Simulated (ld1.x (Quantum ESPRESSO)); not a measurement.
# Pseudopotential generation for barium: TM, PBE

Do these settings give a usable potential? It is generated, then checked for transferability, scattering, ghosts and hardness.

Program: ld1.x (Quantum ESPRESSO) 7.5. Reference atom: PBE, scalar-relativistic, spherical and spin-unpolarised. All values are calculated.

### 1 The design

The settings as typed:

```
element                 : barium (Ba, Z = 56)
type                    : norm-conserving Troullier–Martins (Kleinman–Bylander form)
frozen core             : [Xe]
valence charge          : 2
reference configuration : 5d0 6s1.5 6p0 (charge +0.5)
partial waves           : 6s (bound): rc 3.60 bohr; 6p (bound, empty): rc 3.30 bohr; 5d (bound, empty): rc 3.25 bohr
local potential         : the d channel
core correction         : not asked for
```

An earlier all-electron run gives the scale for the radii.

All-electron outer shells of the reference configuration (PBE, scalar-relativistic, ld1.x):

| shell | level (eV) | outermost node (bohr) | outermost maximum (bohr) |
| --- | --- | --- | --- |
| 5p | -21.42 | 0.86 | 1.67 |
| 6s | -5.34 | 1.96 | 4.00 |
| 5d | -4.43 | 1.00 | 2.43 |
| 6p | -3.05 | 2.34 | 5.08 |
| 4f | -0.98 | – | 0.83 |

### 2 The generation run

Contents of Ba.in:

```
 &input
   title='Ba', zed=56., rel=1, dft='PBE', iswitch=3,
   config='[Xe] 5d0 6s1.5 6p0',
   nld=3, rlderiv=3.90, eminld=-2.0, emaxld=5.0, deld=0.02
 /
 &inputp
   pseudotype=2, tm=.true., lloc=2,
   nlcc=.false.,
   file_pseudopw='Ba.UPF', file_wfcaegen='ae.wfc', file_wfcncgen='nc.wfc', file_beta='beta', file_chi='chi'
 /
3
6S  1  0   1.50   0.00  3.60  3.60  0.0
6P  2  1   0.00   0.00  3.30  3.30  0.0
5D  3  2   0.00   0.00  3.25  3.25  0.0
 &test
   configts(1)='5d0 6s1.5 6p0'
 /
```

Started as:

```
ld1.x < Ba.in > Ba.out
```

What the program wrote to Ba.out (without the banner and most projector matrices):

```text
     Program LD1 v.7.5
     --------------------------- All-electron run ----------------------------

     Ba
     scalar relativistic calculation

     atomic number is 56.00
     dft =PBE   lsd =0 sic =0 latt =0  beta=0.20 tr2=1.0E-14
     Exchange-correlation= PBE
                           (   1   4   3   4   0   0   0)
     mesh =1251 r(mesh) =  99.44933 a.u. xmin = -7.00 dx = 0.01250
     1 Ry =  13.60569312 eV, c = 137.03599908

     n l     nl                  e(Ry)          e(Ha)          e(eV)
     1 0     1S 1( 2.00)     -2738.7860     -1369.3930    -37263.0817
     2 0     2S 1( 2.00)      -433.0603      -216.5302     -5892.0860
     2 1     2P 1( 6.00)      -388.3375      -194.1687     -5283.6008
     3 0     3S 1( 2.00)       -91.5711       -45.7855     -1245.8878
     3 1     3P 1( 6.00)       -77.2354       -38.6177     -1050.8416
     4 0     4S 1( 2.00)       -18.1264        -9.0632      -246.6222
     4 1     4P 1( 6.00)       -13.5030        -6.7515      -183.7179
     3 2     3D 1(10.00)       -56.4214       -28.2107      -767.6518
     5 0     5S 1( 2.00)        -2.6733        -1.3366       -36.3716
     5 1     5P 1( 6.00)        -1.5742        -0.7871       -21.4178
     4 2     4D 1(10.00)        -6.7913        -3.3956       -92.4001
     5 2     5D 1( 0.00)        -0.3259        -0.1629        -4.4335
     6 0     6S 1( 1.50)        -0.3925        -0.1963        -5.3407
     6 1     6P 1( 0.00)        -0.2239        -0.1119        -3.0461

     final scf error:  9.2E-15 reached in  19 iterations

     Etot =  -16270.979487 Ry,   -8135.489744 Ha, -221377.953717 eV

     Ekin =   17177.394909 Ry,    8588.697455 Ha,  233710.363786 eV
     Encl =  -39360.232208 Ry,  -19680.116104 Ha, -535523.240672 eV
     Eh   =    6306.662150 Ry,    3153.331075 Ha,   85806.509848 eV
     Exc  =    -394.804339 Ry,    -197.402169 Ha,   -5371.586679 eV

     normalization and overlap integrals

     s(1S/1S) =  1.000000  <r> =   0.0256  <r2> =    0.0009  r(max) =   0.0164
     s(2S/2S) =  1.000000  <r> =   0.1097  <r2> =    0.0142  r(max) =   0.0930
     s(2P/2P) =  1.000000  <r> =   0.0962  <r2> =    0.0113  r(max) =   0.0742
     s(3S/3S) =  1.000000  <r> =   0.2919  <r2> =    0.0974  r(max) =   0.2657
     s(3P/3P) =  1.000000  <r> =   0.2899  <r2> =    0.0975  r(max) =   0.2591
     s(4S/4S) =  1.000000  <r> =   0.6739  <r2> =    0.5124  r(max) =   0.6217
     s(4P/4P) =  1.000000  <r> =   0.7155  <r2> =    0.5822  r(max) =   0.6535
     s(3D/3D) =  1.000000  <r> =   0.2666  <r2> =    0.0839  r(max) =   0.2148
     s(5S/5S) =  1.000000  <r> =   1.6379  <r2> =    3.0157  r(max) =   1.4728
     s(5P/5P) =  1.000000  <r> =   1.9166  <r2> =    4.1678  r(max) =   1.6689
     s(4D/4D) =  1.000000  <r> =   0.8003  <r2> =    0.7442  r(max) =   0.6957
     s(5D/5D) =  1.000000  <r> =   3.2931  <r2> =   12.9931  r(max) =   2.4282
     s(6S/6S) =  1.000000  <r> =   4.5411  <r2> =   23.1785  r(max) =   4.0034
     s(6P/6P) =  1.000000  <r> =   5.8213  <r2> =   38.1529  r(max) =   5.0766

     ------------------------ End of All-electron run ------------------------

     --------------------- Generating NC pseudopotential ---------------------

      Generating local pot.: lloc=2, matching radius rcloc =   3.2500

      Wfc   6S  rcut= 3.577  Using Troullier-Martins method

      Wfc   6P  rcut= 3.319  Using Troullier-Martins method

     ------------------- End of pseudopotential generation -------------------

     [... the all-electron block is printed once more ...]


     Computing logarithmic derivative in   3.88032
     Computing logarithmic derivative in   3.88032
     Computing the partial wave expansion
     R is outside the sphere for l=    0 j= 0.00
     R is outside the sphere for l=    1 j= 0.00
       no projector for channel:   2

     ---------------------- Testing the pseudopotential ----------------------

     Ba
     scalar relativistic calculation

     atomic number is 56.00   valence charge is  2.00
     dft =PBE   lsd =0 sic =0 latt =0  beta=0.20 tr2=1.0E-14
     mesh =1251 r(mesh) =  99.44933 xmin = -7.00 dx = 0.01250

     n l     nl             e AE (Ry)        e PS (Ry)    De AE-PS (Ry)
     3 2     5D   1( 0.00)       -0.32586       -0.32586        0.00000
     1 0     6S   1( 1.50)       -0.39253       -0.39253        0.00000
     2 1     6P   1( 0.00)       -0.22389       -0.22389       -0.00000

     eps = 4.7E-16  iter =  6

     Etot =  -16270.979487 Ry,   -8135.489744 Ha, -221377.953717 eV
     Etotps =    -0.940049 Ry,      -0.470024 Ha,     -12.790018 eV

     Ekin =       0.208038 Ry,       0.104019 Ha,       2.830502 eV
     Encl =      -1.604913 Ry,      -0.802456 Ha,     -21.835951 eV
     Ehrt =       0.444737 Ry,       0.222369 Ha,       6.050960 eV
     Ecxc =      -0.323124 Ry,      -0.161562 Ha,      -4.396320 eV
     Epseu=       0.335212 Ry,       0.167606 Ha,       4.560792 eV

     ---------------------- End of pseudopotential test ----------------------
```

It took 1.6 s on 1 thread of Neoverse-V1, shared host. This counts the later configuration tests of the new file too.

Partial waves on a coarse radial grid (AE all-electron, PS pseudo):

| r (bohr) | 6s AE | 6s PS | 6p AE | 6p PS |
| --- | --- | --- | --- | --- |
| 0.180 | -0.0919 | 0.0110 | -0.0749 | 0.0155 |
| 0.360 | 0.0425 | 0.0224 | 0.0269 | 0.0566 |
| 0.540 | 0.1607 | 0.0345 | 0.1239 | 0.1088 |
| 0.720 | 0.0528 | 0.0475 | 0.0717 | 0.1543 |
| 0.900 | -0.1097 | 0.0620 | -0.0373 | 0.1794 |
| 1.080 | -0.2222 | 0.0782 | -0.1336 | 0.1808 |
| 1.260 | -0.2616 | 0.0967 | -0.1929 | 0.1642 |
| 1.440 | -0.2392 | 0.1181 | -0.2137 | 0.1400 |
| 1.620 | -0.1748 | 0.1426 | -0.2027 | 0.1168 |
| 1.800 | -0.0867 | 0.1710 | -0.1685 | 0.0995 |
| 1.980 | 0.0108 | 0.2034 | -0.1191 | 0.0899 |
| 2.160 | 0.1077 | 0.2400 | -0.0613 | 0.0886 |
| 2.340 | 0.1979 | 0.2804 | 0.0001 | 0.0961 |
| 2.520 | 0.2780 | 0.3238 | 0.0616 | 0.1138 |
| 2.700 | 0.3465 | 0.3682 | 0.1209 | 0.1428 |
| 2.880 | 0.4033 | 0.4116 | 0.1765 | 0.1823 |
| 3.060 | 0.4488 | 0.4510 | 0.2276 | 0.2282 |
| 3.240 | 0.4840 | 0.4843 | 0.2738 | 0.2738 |
| 3.420 | 0.5097 | 0.5097 | 0.3149 | 0.3149 |
| 3.600 | 0.5272 | 0.5272 | 0.3510 | 0.3510 |
| 3.780 | 0.5376 | 0.5376 | 0.3821 | 0.3821 |
| 3.960 | 0.5417 | 0.5417 | 0.4084 | 0.4084 |
| 4.140 | 0.5404 | 0.5404 | 0.4301 | 0.4301 |
| 4.320 | 0.5344 | 0.5344 | 0.4474 | 0.4474 |
| 4.500 | 0.5242 | 0.5242 | 0.4603 | 0.4603 |
| 4.680 | 0.5108 | 0.5108 | 0.4692 | 0.4692 |

### 3 Transferability test

Contents of Ba.test.in:

```
 &input
   title='Ba', zed=56., rel=1, dft='PBE', iswitch=2,
   config='[Xe] 5d0 6s1.5 6p0'
 /
 &test
   file_pseudo='Ba.UPF', nconf=8,
   configts(1)='5d0 6s1.5 6p0',
   configts(2)='5d0 6s2 6p0',
   configts(3)='5d0 6s1 6p0',
   configts(4)='5d0 6s1 6p1',
   configts(5)='5d0 6s0 6p1',
   configts(6)='5d1 6s1 6p0',
   configts(7)='5d1 6s0 6p0',
   configts(8)='5d0 6s0 6p2'
 /
```

Started as:

```
ld1.x < Ba.test.in > Ba.test.out
```

Ba.test.out, the pseudopotential blocks, each with the warnings that came before it:

```text
     ---------------------- Testing the pseudopotential ----------------------

     Ba
     scalar relativistic calculation

     atomic number is 56.00   valence charge is  2.00
     dft =PBE   lsd =0 sic =0 latt =0  beta=0.20 tr2=1.0E-14
     mesh =1251 r(mesh) =  99.44933 xmin = -7.00 dx = 0.01250

     n l     nl             e AE (Ry)        e PS (Ry)    De AE-PS (Ry)
     3 2     5D   1( 0.00)       -0.32586       -0.32586        0.00000
     1 0     6S   1( 1.50)       -0.39253       -0.39253        0.00000
     2 1     6P   1( 0.00)       -0.22389       -0.22389       -0.00000

     eps = 5.2E-16  iter =  6

     Etot =  -16270.979487 Ry,   -8135.489744 Ha, -221377.953717 eV
     Etotps =    -0.940049 Ry,      -0.470025 Ha,     -12.790018 eV

     Ekin =       0.208038 Ry,       0.104019 Ha,       2.830501 eV
     Encl =      -1.604913 Ry,      -0.802456 Ha,     -21.835951 eV
     Ehrt =       0.444737 Ry,       0.222369 Ha,       6.050960 eV
     Ecxc =      -0.323124 Ry,      -0.161562 Ha,      -4.396320 eV
     Epseu=       0.335212 Ry,       0.167606 Ha,       4.560792 eV

     ---------------------- End of pseudopotential test ----------------------

     Warning: n=2, l=1 expected 0 nodes, found 1
     ---------------------- Testing the pseudopotential ----------------------

     Ba
     [...]
     n l     nl             e AE (Ry)        e PS (Ry)    De AE-PS (Ry)
     3 2     5D   1( 0.00)       -0.14835       -0.15068        0.00234
     1 0     6S   1( 2.00)       -0.23738       -0.23714       -0.00025
     2 1     6P   1( 0.00)       -0.09137       -0.09137        0.00000

     eps = 9.0E-15  iter = 19

     Etot =  -16271.136493 Ry,   -8135.568246 Ha, -221380.089881 eV
     Etotps =    -1.097046 Ry,      -0.548523 Ha,     -14.926069 eV
     dEtot_ae =      -0.157005 Ry
     dEtot_ps =      -0.156997 Ry,   Delta E=      -0.000008 Ry

     [...]
     ---------------------- End of pseudopotential test ----------------------

     ---------------------- Testing the pseudopotential ----------------------

     Ba
     [...]
     n l     nl             e AE (Ry)        e PS (Ry)    De AE-PS (Ry)
     3 2     5D   1( 0.00)       -0.51980       -0.51141       -0.00839  !
     1 0     6S   1( 1.00)       -0.55743       -0.55490       -0.00253
     2 1     6P   1( 0.00)       -0.36654       -0.36397       -0.00257

     eps = 4.6E-15  iter = 21

     Etot =  -16270.742401 Ry,   -8135.371201 Ha, -221374.727994 eV
     Etotps =    -0.703331 Ry,      -0.351666 Ha,      -9.569307 eV
     dEtot_ae =       0.237086 Ry
     dEtot_ps =       0.236718 Ry,   Delta E=       0.000368 Ry

     [...]
     ---------------------- End of pseudopotential test ----------------------

     BEWARE! Errors in PS-KS equations
     Warning: n=1, l=0 expected 0 nodes, found 1
     ---------------------- Testing the pseudopotential ----------------------

     Ba
     [...]
     n l     nl             e AE (Ry)        e PS (Ry)    De AE-PS (Ry)
     3 2     5D   1( 0.00)       -0.20816       -0.15611       -0.05205  !
     1 0     6S   1( 1.00)       -0.27994       -0.55490        0.27496  !
     2 1     6P   1( 1.00)       -0.12773       -0.12773        0.00000

     eps = 4.5E-15  iter = 28

     Etot =  -16270.987348 Ry,   -8135.493674 Ha, -221378.060664 eV
     Etotps =    -0.831065 Ry,      -0.415533 Ha,     -11.307218 eV
     dEtot_ae =      -0.007861 Ry
     dEtot_ps =       0.108984 Ry,   Delta E=      -0.116844 Ry

     [...]
     ---------------------- End of pseudopotential test ----------------------

     BEWARE! Errors in PS-KS equations
     ---------------------- Testing the pseudopotential ----------------------

     Ba
     [...]
     n l     nl             e AE (Ry)        e PS (Ry)    De AE-PS (Ry)
     3 2     5D   1( 0.00)       -0.57754       -0.71347        0.13593  !
     1 0     6S   1( 0.00)       -0.60009       -0.70952        0.10943  !
     2 1     6P   1( 1.00)       -0.40920       -0.40920        0.00000

     eps = 1.1E-30  iter =  3

     Etot =  -16270.551345 Ry,   -8135.275673 Ha, -221372.128542 eV
     Etotps =    -0.409197 Ry,      -0.204598 Ha,      -5.567404 eV
     dEtot_ae =       0.428142 Ry
     dEtot_ps =       0.530852 Ry,   Delta E=      -0.102710 Ry

     [...]
     ---------------------- End of pseudopotential test ----------------------

     ---------------------- Testing the pseudopotential ----------------------

     Ba
     [...]
     n l     nl             e AE (Ry)        e PS (Ry)    De AE-PS (Ry)
     3 2     5D   1( 1.00)       -0.09938       -0.11912        0.01974  !
     1 0     6S   1( 1.00)       -0.20491       -0.19590       -0.00901  !
     2 1     6P   1( 0.00)       -0.07404       -0.07404        0.00000

     eps = 6.3E-15  iter = 33

     Etot =  -16271.038618 Ry,   -8135.519309 Ha, -221378.758235 eV
     Etotps =    -1.022574 Ry,      -0.511287 Ha,     -13.912829 eV
     dEtot_ae =      -0.059131 Ry
     dEtot_ps =      -0.082525 Ry,   Delta E=       0.023394 Ry

     [...]
     ---------------------- End of pseudopotential test ----------------------

     ---------------------- Testing the pseudopotential ----------------------

     Ba
     [...]
     n l     nl             e AE (Ry)        e PS (Ry)    De AE-PS (Ry)
     3 2     5D   1( 1.00)       -0.43498       -0.46441        0.02943  !
     1 0     6S   1( 0.00)       -0.49762       -0.46810       -0.02951  !
     2 1     6P   1( 0.00)       -0.32008       -0.29250       -0.02758  !

     eps = 3.4E-16  iter = 12

     Etot =  -16270.692287 Ry,   -8135.346143 Ha, -221374.046153 eV
     Etotps =    -0.690326 Ry,      -0.345163 Ha,      -9.392369 eV
     dEtot_ae =       0.287201 Ry
     dEtot_ps =       0.249723 Ry,   Delta E=       0.037478 Ry

     [...]
     ---------------------- End of pseudopotential test ----------------------

     BEWARE! Errors in PS-KS equations
     ---------------------- Testing the pseudopotential ----------------------

     Ba
     [...]
     n l     nl             e AE (Ry)        e PS (Ry)    De AE-PS (Ry)
     3 2     5D   1( 0.00)       -0.26249       -0.32195        0.05946  !
     1 0     6S   1( 0.00)       -0.31598       -0.31598        0.00000
     2 1     6P   1( 2.00)       -0.15757       -0.15757        0.00000

     eps = 9.0E-31  iter =  3

     Etot =  -16270.832147 Ry,   -8135.416073 Ha, -221375.949044 eV
     Etotps =    -0.315131 Ry,      -0.157565 Ha,      -4.287573 eV
     dEtot_ae =       0.147341 Ry
     dEtot_ps =       0.624918 Ry,   Delta E=      -0.477577 Ry

     [...]
     ---------------------- End of pseudopotential test ----------------------
```

3 tests gave no usable energy difference (5d0 6s1 6p1; 5d0 6s0 6p1; 5d0 6s0 6p2).

The tests as a table, with energies relative to 5d0 6s1.5 6p0. A star marks tests that logged a warning.

| valence configuration | charge | ΔE all-electron (eV) | error AE − PS (meV) |
| --- | --- | --- | --- |
| 5d0 6s2 6p0 * | 0 | -2.136 | -0.1 |
| 5d0 6s1 6p0 | +1 | 3.226 | +5.0 |
| 5d1 6s1 6p0 | 0 | -0.805 | +318 |
| 5d1 6s0 6p0 | +1 | 3.908 | +510 |

### 4 Scattering by logarithmic derivatives

Taken from the files of the generation run. The phase is arctan(r·u′/u) with u = r·R, unwrapped, with energies in Ry. A pole is an energy at which the radial function vanishes at the test radius. The pseudo phase is shifted by a multiple of π to meet the all-electron one at the reference energy. Levels narrower than the energy grid can be missing from the poles. The last column is the largest difference on the grid between −1 and +1 Ry.

| channel | radius (bohr) | reference (Ry) | poles AE | poles PS | window around the reference with phases within 0.05 rad (Ry) | largest difference near zero (rad) |
| --- | --- | --- | --- | --- | --- | --- |
| s | 3.88 | -0.39 | 0.90 | -1.36, 0.78, 3.27 | -1.3 to 1.2 | 0.028 |
| p | 3.88 | -0.22 | -1.52, 1.68 | -0.25, 2.83 | -0.2 to -0.1 | 3.116 |
| d | 3.88 | -0.33 | 0.04, 3.14 | 0.04, 3.03 | below 1.1 | 0.012 |

Phases (rad) along the scan:

| E (Ry) | p AE | p PS | s AE | s PS |
| --- | --- | --- | --- | --- |
| -2.00 | 1.319 | 1.363 | 1.354 | 4.479 |
| -1.52 | -1.572 | 1.327 | 1.297 | 4.398 |
| -1.04 | -1.813 | 1.267 | 1.179 | 1.187 |
| -0.56 | -1.948 | 1.148 | 0.724 | 0.724 |
| -0.08 | -2.379 | -2.319 | -1.008 | -1.013 |
| 0.40 | -4.022 | -3.496 | -1.440 | -1.452 |
| 0.88 | -4.521 | -4.304 | -1.567 | -1.595 |
| 1.36 | -4.660 | -4.523 | -1.645 | -1.726 |
| 1.84 | -4.734 | -4.617 | -1.728 | -2.269 |
| 2.32 | -4.797 | -4.671 | -1.881 | -4.440 |
| 2.80 | -4.877 | -4.710 | -2.573 | -4.640 |
| 3.28 | -5.049 | -4.742 | -4.234 | -4.713 |
| 3.76 | -6.042 | -4.774 | -4.521 | -4.768 |
| 4.24 | -7.473 | -4.810 | -4.615 | -4.831 |
| 4.72 | -7.689 | -4.863 | -4.665 | -4.951 |

### 5 Cutoff and ghost test in a Bessel basis

This step uses the generator's waves and projectors in a separate script. Basis: spherical Bessel functions vanishing at 20 bohr, q² up to the cutoff; potential fixed at the reference.

All-electron valence levels (Ry): 6s -0.3925, 6p -0.2239, 5d -0.3259. The lowest levels of each channel (Ry) by cutoff; the last column sums, over occupied levels, occupation times the distance from the level at 400 Ry. A positive value at high cutoff is not a bound level.

| cutoff (Ry) | s #1 | s #2 | p #1 | p #2 | d #1 | f #1 | Σ f·Δε (mRy) |
| --- | --- | --- | --- | --- | --- | --- | --- |
| 6 | -1.2758 | -0.3920 | -0.2242 | -0.0360 | -0.2981 | 0.0003 | 0.8 |
| 8 | -1.3671 | -0.3924 | -0.2253 | -0.0390 | -0.3204 | 0.0002 | 0.3 |
| 10 | -1.3733 | -0.3924 | -0.2263 | -0.0948 | -0.3246 | 0.0002 | 0.2 |
| 400 | -1.3738 | -0.3925 | -0.2432 | -0.2239 | -0.3259 | 0.0002 | 0.0 |

The sum stays within 10 mRy from 6 Ry or less and within 1 mRy from 6 Ry or less. The sum leaves out empty levels, which can need more. Ghost test: ghost states, bound below the all-electron valence or empty levels of the same l: s at -18.7 eV, p at -3.3 eV.

### 6 What came out

```
                                                quantity                                         value
               cutoffs for 10 and 1 mRy, occupied levels                 6 Ry or less and 6 Ry or less
                                            bound ghosts                 s at -18.69 eV, p at -3.31 eV
                            largest test error (AE − PS)  +510 meV, for 5d1 6s0 6p0 (3 tests unsolved)
largest phase difference near zero energy, channels read                                     3.116 rad
```

**Reading.** It has a bound ghost (s, p), a state that the atom doesn't have, and that rules the file out. By total energies transferability is poor: the largest error is 510 meV on 3.9 eV, for 5d1 6s0 6p0. Of the tests 3 gave no usable energy difference, which is a warning in itself. By its cutoff, 6 Ry or less for the looser tolerance, it is soft on the atom at that tolerance. That counts occupied waves only; other projectors can need more. Of the channels read, p scatters worst near zero energy, by up to 3.12 rad. A step near π is an extra or missing state, not a misfit of shape. The pseudo curves have poles with no partner nearby in the atom's: s at -1.36 Ry, p at -0.25 Ry. All of this concerns the isolated atom, not yet a solid.
